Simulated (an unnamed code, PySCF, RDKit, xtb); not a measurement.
# Solving C2GeP+, step by step

Only the formula C2GeP+ is given (charge +1). Aim: find the structure of lowest free energy at 298.15 K, then its properties.

Plan: many cheap relaxations first (GFN2-xTB), then density-functional screening, relaxation at B3LYP/6-31G*, vibrations and a final energy. The numbers are computed, not measured.

7 further runs of the same task are left out: 7 set aside as unsound or not needed.

## 1. Possible bonding patterns

A program enumerates the bonding patterns with one Lewis structure each (two rings at most, one unusual centre or charged pair), with their diastereomers. O–O, O–halogen and N–halogen bonds and N–N–N chains are not drawn. That gives 8 candidates.

```
label                SMILES     spin
 c014    P1=[C]2[Ge+]=[C]12  singlet
 c482    [C+]#[Ge][P+]#[C-]  singlet
 c506  [C+]1=[C]2[P]=[Ge]12  singlet
 c572          P#C[C]#[Ge+]  singlet
 c679      [C+]#[C][Ge]#[P]  singlet
 c792      [C+]#C[P+]#[Ge-]  singlet
 c798    [C-]#[P+][C]#[Ge+]  singlet
 c911        [C+]#[Ge][C]#P  singlet
```

Candidates are built by distance geometry, with a force field where one applies, in up to four conformers (letters a to d). 16 starts with atoms placed at random are added, to find patterns that the rules miss.

## 2. Search with GFN2-xTB

All 24 starts are relaxed the same way. One of them, c506a (enumerated, embedded by distance geometry), in full:

The input, start.xyz:

```xyz
4
c506a
C     -2.084167    -2.387173    -3.340795
C     -1.456986    -1.472382    -2.765138
Ge    -1.592940    -2.660009    -1.409081
P     -0.630994    -0.613191    -1.343516
```

The run is started by

```sh
$ xtb start.xyz --gfn 2 --opt --chrg 1
```

Standard output, cut to the lines that bear on the results:

```text
* xtb version 6.7.1
[...]
          :  # basis functions                  28          :
[...]
          :  # electrons                        16          :
[...]
          :  Hamiltonian                  GFN2-xTB          :
[...]
          :  net charge                          1          :
          :  unpaired electrons                  0          :
[...]
   *** convergence criteria satisfied after 20 iterations ***
[...]
   *** GEOMETRY OPTIMIZATION CONVERGED AFTER 14 ITERATIONS ***
[...]
   *** convergence criteria satisfied after 3 iterations ***
[...]
         ::                     SUMMARY                     ::
         :::::::::::::::::::::::::::::::::::::::::::::::::::::
         :: total energy              -8.122615156138 Eh    ::
         :: gradient norm              0.000290468298 Eh/a0 ::
         :: HOMO-LUMO gap              0.636278575514 eV    ::
         ::.................................................::
         :: SCC energy                -8.217551231970 Eh    ::
         :: -> isotropic ES            0.083516789449 Eh    ::
         :: -> anisotropic ES         -0.009633665219 Eh    ::
         :: -> anisotropic XC          0.006215934842 Eh    ::
         :: -> dispersion             -0.003184801982 Eh    ::
         :: repulsion energy           0.094936075832 Eh    ::
         :: add. restraining           0.000000000000 Eh    ::
         :: total charge               1.000000000000 e     ::
         :::::::::::::::::::::::::::::::::::::::::::::::::::::
[...]
         8        2.0000           -0.5968243             -16.2404 (HOMO)
         9        0.0000           -0.5734415             -15.6041 (LUMO)
[...]
     #   Z          covCN         q      C6AA      α(0)
     1   6          1.826    -0.067    32.985     9.279
     2   6          2.719    -0.021    28.509     8.741
     3  32          2.487     0.477   213.233    28.750
     4  15          1.834     0.611   152.138    23.300
[...]
     #   Z sym  total        # sym  WBO       # sym  WBO       # sym  WBO
 ---------------------------------------------------------------------------
     1   6      3.064 --     2      1.890     3      0.816     4      0.358
     2   6      3.934 --     1      1.890     4      1.456     3      0.588
     3  32      2.328 --     4      0.923     1      0.816     2      0.588
     4  15      2.737 --     2      1.456     3      0.923     1      0.358
 ---------------------------------------------------------------------------
[...]
molecular dipole:
                 x           y           z       tot (Debye)
 q only:       -1.900      -2.944      -2.364
   full:       -2.213      -3.400      -1.992      11.487
molecular quadrupole (traceless):
[...]
          | TOTAL ENERGY               -8.122615156138 Eh   |
          | GRADIENT NORM               0.000290468298 Eh/α |
          | HOMO-LUMO GAP               0.636278575514 eV   |
           -------------------------------------------------
[...]
```

## 3. What the search left

24 of the 24 relaxations converged; 17 ended on a minimum already found. 7 distinct structures remain:

| label | start | SMILES after | spin | energy (kcal/mol) | note |
| --- | --- | --- | --- | --- | --- |
| c572a | drawn and random | [P][C][C][Ge] ‡ | singlet | 0.0 |  |
| c421 | random and drawn | [P]1[C]2[Ge][C]12 ‡ | singlet | 14.6 |  |
| c792a | drawn and random | [C]1[C][Ge][P]1 ‡ | singlet | 23.0 | bonds changed |
| c148 | random | [C]1[C]2[Ge][P]12 ‡ | singlet | 23.8 |  |
| c679a | drawn | [C+]#[C][Ge]#[P] | singlet | 79.3 |  |
| c798a | drawn | [C][P][C][Ge] ‡ | singlet | 103.6 |  |
| c482a | drawn | [C][Ge][C][P] ‡ | singlet | 117.5 | bonds changed |

‡ marks the bonded skeleton alone, with all bonds drawn single: no Lewis structure was assigned that passes a check against the bond lengths.

## 4. Single points on the low minima

A choice of the minima (the low ones first, few conformers of a pattern, up to a cap) and the lowest that fell apart get a single point at r2SCAN-D4/def2-SVP on the tight-binding geometry, and one at HF/STO-3G for comparison. The lowest singlets are also tried as triplets at the same geometry (label ending in t). The first, c572a:

The input, input.yaml:

```yaml
basis:
  gaussian:
    orbitals: def2-SVP
crystal:
  periodic: [false, false, false]
  atoms:
    - symbol: C
      position_ang: [-2.022106, -1.968060, -2.570857]
    - symbol: C
      position_ang: [-0.989073, -1.643667, -1.911409]
    - symbol: Ge
      position_ang: [0.539852, -1.165816, -0.936919]
    - symbol: P
      position_ang: [-3.363964, -2.390618, -3.423106]
magnetization:
  spin_polarized: false
hamiltonian:
  xc: r2scan
  dispersion: d4
total_charge: 1
output: {orbitals: {seedname: orbitals}}
scf:
  lower_state_search: off
```

The run is started by

```sh
$ dft run input.yaml --threads 1 --pin off --max-ram 2610MiB --events-out events.jsonl --progress --plain --runs-dir runs
```

Standard output, cut to the lines that bear on the results:

```text
Warning: RAYON_NUM_THREADS=1 ignored (pool sized by the plan → 1); use --threads N
Functional definition: r2SCAN
  name "r2SCAN"
[...]
874 factors; their error is unknown
[...]
mean field -67855.10818081 eV, -2493.6292318004 hartree, gradient 3.6e-6 eV, S^2 0.000000; 0 other end points of the search recorded, 0 dependent functions left out
reference -67855.10818963 eV, -2493.6292321247 hartree; 29, 29 occupied and 49, 49 virtual orbitals, 874 factors
Total energy: -67855.13429036 eV, -2493.6301913089 hartree
Checks for a lower state left out: stability, starts, cluster_reference, orbital_swaps, neighbouring_geometries, increment
```

Run time: 15 s. Hardware: 1 thread of Arm Neoverse V1, shared host.

Relative energies in kcal/mol, each column from its lowest structure that stays in one piece:

| label | SMILES | spin | GFN2-xTB | HF/STO-3G | r2SCAN-D4/def2-SVP |
| --- | --- | --- | --- | --- | --- |
| c572at | [P][C][C][Ge] ‡ | triplet | – | – | 0.0 |
| c572a | [P][C][C][Ge] ‡ | singlet | 0.0 | 0.0 | 21.6 |
| c421 | [P]1[C]2[Ge][C]12 ‡ | singlet | 14.6 | 12.0 | 24.4 |
| c148 | [C]1[C]2[Ge][P]12 ‡ | singlet | 23.8 | 27.5 | 33.1 |
| c792a | [C]1[C][Ge][P]1 ‡ | singlet | 23.0 | 22.6 | 34.9 |
| c148t | [C]1[C]2[Ge][P]12 ‡ | triplet | – | – | 54.7 |
| c421t | [P]1[C]2[Ge][C]12 ‡ | triplet | – | – | 60.1 |

‡ marks the bonded skeleton alone, with all bonds drawn single: no Lewis structure was assigned that passes a check against the bond lengths.

## 5. Refinement at B3LYP/6-31G*

3 candidates are relaxed at B3LYP/6-31G* (chosen among the lowest in one piece, with other spins of them). The first, c572at:

The input, input.yaml:

```yaml
crystal:
  periodic: [false, false, false]
  atoms:
    - {symbol: C, position_ang: [-2.022106, -1.968060, -2.570857]}
    - {symbol: C, position_ang: [-0.989073, -1.643667, -1.911409]}
    - {symbol: Ge, position_ang: [0.539852, -1.165816, -0.936919]}
    - {symbol: P, position_ang: [-3.363964, -2.390618, -3.423106]}
basis:
  gaussian:
    orbitals: 6-31G_st_-spherical.json
total_charge: 1
magnetization:
  spin_polarized: true
  initial_magnetization: 2
hamiltonian:
  xc: {name: B3LYP}
relax:
  f_tol: 0.003
```

The basis set 6-31G* is read from a file made from the Basis Set Exchange's data (not shown).

The run is started by

```sh
$ dft run input.yaml --threads 1 --pin off --max-ram 2610MiB --events-out events.jsonl --progress --plain --runs-dir runs
```

Standard output, cut to the lines that bear on the results:

```text
Warning: RAYON_NUM_THREADS=1 ignored (pool sized by the plan → 1); use --threads N
[...]
Functional definition: B3LYP
  name "B3LYP"
[...]
833 factors; integrals over basis functions are off by at most 2.3e-4 eV
[...]
mean field -67863.33715443 eV, -2493.9316410031 hartree, gradient 4.4e-5 eV, S^2 2.042913; 0 other end points of the search recorded, 0 dependent functions left out
[...]
reference -67863.33739622 eV, -2493.9316498888 hartree; 30, 28 occupied and 48, 50 virtual orbitals, 833 factors
relax step   1: F+E_penalty+E_count = -67863.33715443 eV  Δ(F+E_penalty+E_count) = +0.000e0 eV  max|allowed force component| = 5.629e-1 eV/Å  Δτ_max = 0.0000 Å  (33 SCF iters, accepted)
[...]
relax step   4: F+E_penalty+E_count = -67863.34096149 eV  Δ(F+E_penalty+E_count) = -3.422e-5 eV  max|allowed force component| = 4.806e-3 eV/Å  Δτ_max = 0.0012 Å  (32 SCF iters, accepted)
[...]
relax step   5: F+E_penalty+E_count = -67863.34096273 eV  Δ(F+E_penalty+E_count) = -1.246e-6 eV  max|allowed force component| = 5.076e-4 eV/Å  Δτ_max = 0.0003 Å  (25 SCF iters, accepted)
833 factors; integrals over basis functions are off by at most 2.4e-4 eV
[...]
mean field -67863.34096273 eV, -2493.9317809558 hartree, gradient 2.4e-5 eV, S^2 2.044363; 1 other end points of the search recorded, 0 dependent functions left out
[...]
reference -67863.34120456 eV, -2493.9317898426 hartree; 30, 28 occupied and 48, 50 virtual orbitals, 833 factors
Total energy: -67863.34120456 eV, -2493.9317898426 hartree
Atom 0 at    -2.022174    -1.968807    -2.569393 Å, force     0.000148     0.000105     0.000022 eV/Å
Atom 1 at    -0.982874    -1.642729    -1.907391 Å, force     0.000118     0.000022     0.000101 eV/Å
Atom 2 at     0.540421    -1.164774    -0.937118 Å, force    -0.000508    -0.000170    -0.000314 eV/Å
Atom 3 at    -3.370664    -2.391851    -3.428389 Å, force     0.000241     0.000043     0.000191 eV/Å
Dipole moment:    -0.089145    -0.027963    -0.056790 e Å
```

Run time: 30 s. Hardware: 1 thread of Arm Neoverse V1, shared host.

Energy change by step (eV): 0.0000, -0.0034, -0.0038, -0.0038, -0.0038.

After the run. Bond lengths: C1–C2 1.275 Å, C2–Ge3 1.868 Å, C1–P4 1.654 Å. Angles: C1–C2–Ge3 180.0°, C2–C1–P4 180.0°.

## 6. Ranking at B3LYP/6-31G*

```csv
label,spin,r2SCAN-D4/def2-SVP (kcal/mol),"B3LYP/6-31G*, relaxed (kcal/mol)",time
c572at,triplet,0.0,0.0,30 s
c572a,singlet,21.6,17.6,15 s
c421,singlet,24.4,24.8,11 s
```

c572at: Bond lengths: C1–C2 1.275 Å, C2–Ge3 1.868 Å, C1–P4 1.654 Å. Angles: C1–C2–Ge3 180.0°, C2–C1–P4 180.0°.

c572a: Bond lengths: C1–C2 1.282 Å, C2–Ge3 1.880 Å, C1–P4 1.633 Å. Angles: C1–C2–Ge3 180.0°, C2–C1–P4 180.0°.

c421: Bond lengths: C1–C2 1.445 Å, C1–Ge3 2.030 Å, C2–Ge3 2.030 Å, C1–P4 1.729 Å, C2–P4 1.728 Å. Angles: C1–C2–Ge3 69.2°, C1–C2–P4 65.3°, Ge3–C2–P4 134.4°, C2–C1–Ge3 69.1°, C2–C1–P4 65.3°, Ge3–C1–P4 134.4°, C1–Ge3–C2 41.7°, C1–P4–C2 49.4°.

## 7. Are they minima? Harmonic frequencies

The lowest few in one piece go on as finalists. Harmonic vibrations at B3LYP/6-31G* test each finalist and give the zero-point energy and the thermal terms. The first, c572at:

The input, input.yaml:

```yaml
crystal:
  periodic: [false, false, false]
  atoms:
    - {symbol: C, position_ang: [0.000000, 0.000000, -0.690915]}
    - {symbol: C, position_ang: [0.000000, 0.000000, 0.583730]}
    - {symbol: Ge, position_ang: [0.000000, 0.000000, 2.451964]}
    - {symbol: P, position_ang: [0.000000, 0.000000, -2.344779]}
basis:
  gaussian:
    orbitals: 6-31G_st_-spherical.json
scf:
  lower_state_search: "off"
magnetization:
  spin_polarized: true
  initial_magnetization: 2
phonons: {}
total_charge: 1
hamiltonian:
  xc: {name: B3LYP}
```

The basis set 6-31G* is read from a file made from the Basis Set Exchange's data (not shown).

The run is started by

```sh
$ dft run input.yaml --threads 1 --pin off --max-ram 2610MiB --events-out events.jsonl --progress --plain --runs-dir runs
```

Standard output, cut to the lines that bear on the results:

```text
Warning: RAYON_NUM_THREADS=1 ignored (pool sized by the plan → 1); use --threads N
Functional definition: B3LYP
  name "B3LYP"
[...]
833 factors; integrals over basis functions are off by at most 4.8e-4 eV
[...]
mean field -67863.34096273 eV, -2493.9317809558 hartree, gradient 6.5e-6 eV, S^2 2.044363; 0 other end points of the search recorded, 0 dependent functions left out
[...]
reference -67863.34120456 eV, -2493.9317898427 hartree; 30, 28 occupied and 48, 50 virtual orbitals, 833 factors
[...]
833 factors; integrals over basis functions are off by at most 4.8e-4 eV
mean field -67863.34094998 eV, -2493.9317804871 hartree, gradient 2.3e-6 eV, S^2 2.044363; 0 other end points of the search recorded, 0 dependent functions left out
[...]
reference -67863.34119180 eV, -2493.9317893739 hartree; 30, 28 occupied and 48, 50 virtual orbitals, 833 factors
[...]
833 factors; integrals over basis functions are off by at most 4.8e-4 eV
mean field -67863.34087207 eV, -2493.9317776240 hartree, gradient 2.5e-6 eV, S^2 2.044494; 0 other end points of the search recorded, 0 dependent functions left out
[...]
reference -67863.34111384 eV, -2493.9317865090 hartree; 30, 28 occupied and 48, 50 virtual orbitals, 833 factors
Total energy: -67863.34120456 eV, -2493.9317898427 hartree
Atom 0 at     0.000000     0.000000    -0.690915 Å, force    -0.000000     0.000000     0.000119 eV/Å
Atom 1 at     0.000000     0.000000     0.583730 Å, force     0.000000    -0.000000     0.000191 eV/Å
Atom 2 at     0.000000     0.000000     2.451964 Å, force    -0.000000    -0.000000    -0.000638 eV/Å
Atom 3 at     0.000000     0.000000    -2.344779 Å, force    -0.000000    -0.000000     0.000329 eV/Å
Dipole moment:    -0.000000    -0.000000    -0.109333 e Å
Vibrations: 118.51 118.51 365.46 382.60 382.60 858.85 1803.15 cm⁻¹, zero-point energy 0.249808 eV
Checks for a lower state left out: stability, starts, cluster_reference, orbital_swaps, neighbouring_geometries, increment
```

Wall time 80 s (1 thread of Arm Neoverse V1, shared host).

## 8. Zero-point energy and free-energy terms

At 298.15 K and 1 atm, ideal gas, rigid rotor and harmonic oscillator:

| label | SMILES | spin | point group | lowest mode (cm⁻¹) | zero-point (kcal/mol) | G − E (kcal/mol) |
| --- | --- | --- | --- | --- | --- | --- |
| c572at | [P][C][C][Ge] ‡ | triplet | C∞v | 119 | 5.8 | -12.0 |
| c572a | [P][C][C][Ge] ‡ | singlet | C∞v | 113 | 5.9 | -11.2 |
| c421 | [P]1[C]2[Ge][C]12 ‡ | singlet | C2v | 193 | 5.5 | -11.9 |

‡ marks the bonded skeleton alone, with all bonds drawn single: no Lewis structure was assigned that passes a check against the bond lengths.

## 9. Energies at the top level

Single points at CCSD(T)/def2-TZVPP on the refined geometries decide the order.

c572at, CCSD(T)/def2-TZVPP:

The input, input.yaml:

```yaml
crystal:
  periodic: [false, false, false]
  atoms:
    - {symbol: C, position_ang: [0.000000, 0.000000, -0.690915]}
    - {symbol: C, position_ang: [0.000000, 0.000000, 0.583730]}
    - {symbol: Ge, position_ang: [0.000000, 0.000000, 2.451964]}
    - {symbol: P, position_ang: [0.000000, 0.000000, -2.344779]}
basis:
  gaussian: {orbitals: def2-TZVPP}
total_charge: 1
magnetization: {spin_polarized: true, initial_magnetization: 2}
correlation: {method: ccsd_t, frozen_orbitals: {C: 1, P: 5, Ge: 9}}
scf: {omitted_lower_state_checks: [cluster_reference]}
```

The run is started by

```sh
$ dft run input.yaml --threads 1 --pin off --max-ram 2610MiB --events-out events.jsonl --progress --plain --runs-dir runs
```

Standard output, cut to the lines that bear on the results:

```text
Warning: RAYON_NUM_THREADS=1 ignored (pool sized by the plan → 1); use --threads N
Functional definition: HF
  name "HF"
[...]
973 factors; integrals over basis functions are off by at most 1.0e-3 eV
[...]
mean field -67798.23544258 eV, -2491.5391972204 hartree, gradient 9.5e-6 eV, S^2 2.425077; 17 other end points of the search recorded, 0 dependent functions left out
16 core orbitals not correlated: weight in the atoms' cores, before any rotation towards them, 1.000 or more for the frozen orbitals, at most 0.000 for the correlated occupied ones
reference -67798.23544258 eV, -2491.5391972204 hartree; 14, 12 occupied and 122, 124 virtual orbitals, 973 factors
second order -14.97331628 eV of doubles, -0.00000000 eV of singles
cycle   1  -15.10935363 eV  change   -1.4e-1 eV  update   1.4e-1
[...]
cycle  13  -16.11659632 eV  change   -1.4e-6 eV  update   1.0e-5
perturbative correction -0.94891116 eV, -0.0348718418 hartree
Total energy: -67815.30095006 eV, -2492.1663430527 hartree
Checks for a lower state left out: cluster_reference
```

Run time: 1.8 min. Hardware: 1 thread of Arm Neoverse V1, shared host; peak memory 1.4 GiB.

## 10. c572a at CCSD(T)/def2-TZVPP

The input, input.yaml:

```yaml
crystal:
  periodic: [false, false, false]
  atoms:
    - symbol: C
      position_ang: [0.000000, 0.000000, -0.702802]
    - symbol: C
      position_ang: [0.000000, 0.000000, 0.579145]
    - symbol: Ge
      position_ang: [0.000000, 0.000000, 2.459089]
    - symbol: P
      position_ang: [0.000000, 0.000000, -2.335433]
basis:
  gaussian: {orbitals: def2-TZVPP}
total_charge: 1
correlation: {method: ccsd_t, frozen_orbitals: {C: 1, P: 5, Ge: 9}}
```

The run is started by

```sh
$ dft run input.yaml --threads 1 --pin off --max-ram 2610MiB --events-out events.jsonl --progress --plain --runs-dir runs
```

Standard output, cut to the lines that bear on the results:

```text
Warning: RAYON_NUM_THREADS=1 ignored (pool sized by the plan → 1); use --threads N
Functional definition: HF
  name "HF"
[...]
973 factors; integrals over basis functions are off by at most 1.0e-3 eV
[...]
mean field -67796.46551487 eV, -2491.4741535765 hartree, gradient 2.2e-6 eV, S^2 0.000000; 7 other end points of the search recorded, 0 dependent functions left out; unrestricted orbitals would lower it
[...]
determinant -67796.46551487 eV, -2491.4741535765 hartree, with singles and doubles -67813.67601445 eV, -2492.1066277705 hartree
determinant -67787.36850339 eV, -2491.1398445710 hartree, with singles and doubles -67806.20524638 eV, -2491.8320821076 hartree
unrestricted determinant -67797.58571849 eV, -2491.5153203005 hartree, S^2 1.2447
16 core orbitals not correlated: weight in the atoms' cores, before any rotation towards them, 1.000 or more for the frozen orbitals, at most 0.000 for the correlated occupied ones
reference -67796.46551487 eV, -2491.4741535765 hartree; 13, 13 occupied and 123, 123 virtual orbitals, 973 factors
second order -16.59070131 eV of doubles, -0.00000000 eV of singles
cycle   1  -17.04988458 eV  change   -9.4e-1 eV  update   3.1e-2
[...]
cycle  11  -17.10459449 eV  change    6.6e-6 eV  update   1.5e-5
perturbative correction -1.12877650 eV, -0.0414817713 hartree
Total energy: -67814.69888586 eV, -2492.1442176014 hartree
```

Run time: 82 s. Hardware: 1 thread of Arm Neoverse V1, shared host; peak memory 0.65 GiB.

The reference is strongly spin-contaminated for c572at (⟨S²⟩ 2.43), so the correlated energies there are unreliable.

For c572a the log finds that unrestricted Hartree-Fock orbitals lie lower, a sign to watch the closed-shell reference there.

## 11. Free energies and the winner

Energies in kcal/mol from c572at; G adds the thermal terms to the CCSD(T)/def2-TZVPP energy. The columns left of the relaxed level are at the tight-binding geometries.

| label | SMILES | spin | r2SCAN-D4/def2-SVP | B3LYP/6-31G* | HF/def2-TZVPP | MP2/def2-TZVPP | CCSD(T)/def2-TZVPP | G | share at equilibrium | T1 |
| --- | --- | --- | --- | --- | --- | --- | --- | --- | --- | --- |
| c572at | [P][C][C][Ge] ‡ | triplet | 0.0 | 0.0 | 0.0 | 0.0 | 0.0 | 0.0 | 100.0 % | 0.039 |
| c421 | [P]1[C]2[Ge][C]12 ‡ | singlet | 24.4 | 24.8 | 36.3 | -8.2 | 10.3 | 10.4 | < 0.1 % | 0.014 |
| c572a | [P][C][C][Ge] ‡ | singlet | 21.6 | 17.6 | 40.8 | 3.5 | 13.9 | 14.7 | < 0.1 % | 0.026 |

‡ marks the bonded skeleton alone, with all bonds drawn single: no Lewis structure was assigned that passes a check against the bond lengths.

Lowest found: c572at, `[P][C][C][Ge]` ‡, a triplet of point group C∞v. Bond lengths: C1–C2 1.275 Å, C2–Ge3 1.868 Å, C1–P4 1.654 Å. Angles: C1–C2–Ge3 180.0°, C2–C1–P4 180.0°.

```xyz
4

C     0.0000    0.0000   -0.6909
C     0.0000    0.0000    0.5837
Ge    0.0000    0.0000    2.4520
P     0.0000    0.0000   -2.3448
```

‡ marks the bonded skeleton alone, with all bonds drawn single: no Lewis structure was assigned that passes a check against the bond lengths.

(Part 1 of 2 ends here.)
